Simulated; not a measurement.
**SrGaSnH: a trial structure relaxed**

Aim: relax SrGaSnH from this start, LaCuSO type (P4/nmm, No. 129), and see where it ends.

Computed with an electronic-structure code (DFT PBE, scalar-relativistic, plane waves, PAW, unless a step's input says otherwise).

### 1 The structure to begin with

Symmetry: P4/nmm, No. 129, tetragonal system. The conventional cell has a = 4.370 Å, b = 4.370 Å, c = 9.314 Å, α = 90.00°, β = 90.00°, γ = 90.00°. Around Sr (site symmetry 4mm) lie 4 H at 2.58 Å. Ga (site symmetry -4m2) is surrounded by 4 Sn at 2.65 Å. Sn (site symmetry 4mm) is surrounded by 4 Ga at 2.65 Å. H (site symmetry -4m2) has 4 Sr at 2.58 Å in its first shell of neighbours.

Structure file:

```
Sr Ga Sn H
1.0
     4.37005    0.00000    0.00000
     0.00000    4.37005    0.00000
     0.00000    0.00000    9.31414
Sr Ga Sn H
2 2 2 2
Direct
  0.50000 0.00000 0.14780
  0.00000 0.50000 0.85220
  0.50000 0.50000 0.50000
  0.00000 0.00000 0.50000
  0.50000 0.00000 0.66100
  0.00000 0.50000 0.33900
  0.50000 0.50000 0.00000
  0.00000 0.00000 0.00000
```

### 2 A first look at the start

The input, input.yaml:

```yaml
crystal:
  lattice:
    - [4.370054626, 0.0, 0.0]
    - [0.0, 4.370054626, 0.0]
    - [0.0, 0.0, 9.3141406]
  atoms:
    - { symbol: Sr, position: [0.5, 0.0, 0.1478] }
    - { symbol: Sr, position: [0.0, 0.5, 0.8522] }
    - { symbol: Ga, position: [0.5, 0.5, 0.5] }
    - { symbol: Ga, position: [0.0, 0.0, 0.5] }
    - { symbol: Sn, position: [0.5, 0.0, 0.661] }
    - { symbol: Sn, position: [0.0, 0.5, 0.339] }
    - { symbol: H, position: [0.5, 0.5, 0.0] }
    - { symbol: H, position: [0.0, 0.0, 0.0] }
basis:
  ecutwfc: 420
kpoints:
  mp_grid: { grid: [4, 4, 2] }
hamiltonian:
  xc: pbe
scf:
  occupations: { method: gaussian, width: 0.1 }
  lower_state_search: "off"
output:
  forces: true
  stress: true
  eigenvalues: true
```

Command:

```console
> dft run input.yaml --threads 1 --pin off --max-ram 2560MiB --backend cpu --events-out ev --progress --plain --runs-dir out
```

The log of the run, cut to the lines that bear on the results:

```text
Warning: RAYON_NUM_THREADS=1 ignored (pool sized by the plan → 1); use --threads N
[...]
Pseudopotentials: kind: paw
Pseudopotential: Sr, paw, valence charge 10, recommended cutoff 420 eV (normal), Sr.paw
Pseudopotential: Ga, paw, valence charge 13, recommended cutoff 420 eV (normal), Ga.paw
Pseudopotential: Sn, paw, valence charge 14, recommended cutoff 420 eV (normal), Sn.paw
Pseudopotential: H, paw, valence charge 1, recommended cutoff 420 eV (normal), H.paw
Functional definition: PBE
[...]
Crystal: 8 atoms, lattice volume = 177.876 Å³
Basis set: ecut = 420 eV, 3503 PW (Γ), exchange–correlation on 60×60×128 points (8 copies of the dense FFT grid, shifted against one another)
[...]
Entropy (-TS):   -0.025110 eV (-3.139 meV/atom)
Fermi energy:    8.707544 eV
[...]
--- Forces (eV/Å), atoms counted from 1 ---
  atom   1  Sr     0.00000000     0.00000000    -0.46330007
  atom   2  Sr     0.00000000     0.00000000     0.46330007
  atom   3  Ga     0.00000000     0.00000000    -0.00000000
  atom   4  Ga     0.00000000     0.00000000     0.00000000
  atom   5  Sn     0.00000000     0.00000000     2.13513970
  atom   6  Sn     0.00000000     0.00000000    -2.13513970
  atom   7  H      0.00000000     0.00000000    -0.00000000
  atom   8  H      0.00000000     0.00000000    -0.00000000
[...]
--- Stress (GPa, compression-positive) ---
        3.688859       0.000000       0.000000
        0.000000       3.688859       0.000000
        0.000000       0.000000       4.541379
  P = ⅓ Tr σ = 3.9730 GPa (39.730 kbar)
--- Band table (eV; the first three rows and the last of 12) ---
[...]
```

Run time: 11 s. Hardware: 1 thread of Arm Neoverse V1, shared host; peak memory 0.44 GiB.

Read-out: pressure 4.0 GPa, largest force 2.14 eV/Å, gap on this mesh none (metal). With stress or forces this large, a rough relaxation on a coarse mesh goes ahead of the careful one.

(Part 1 of 4 ends here.)
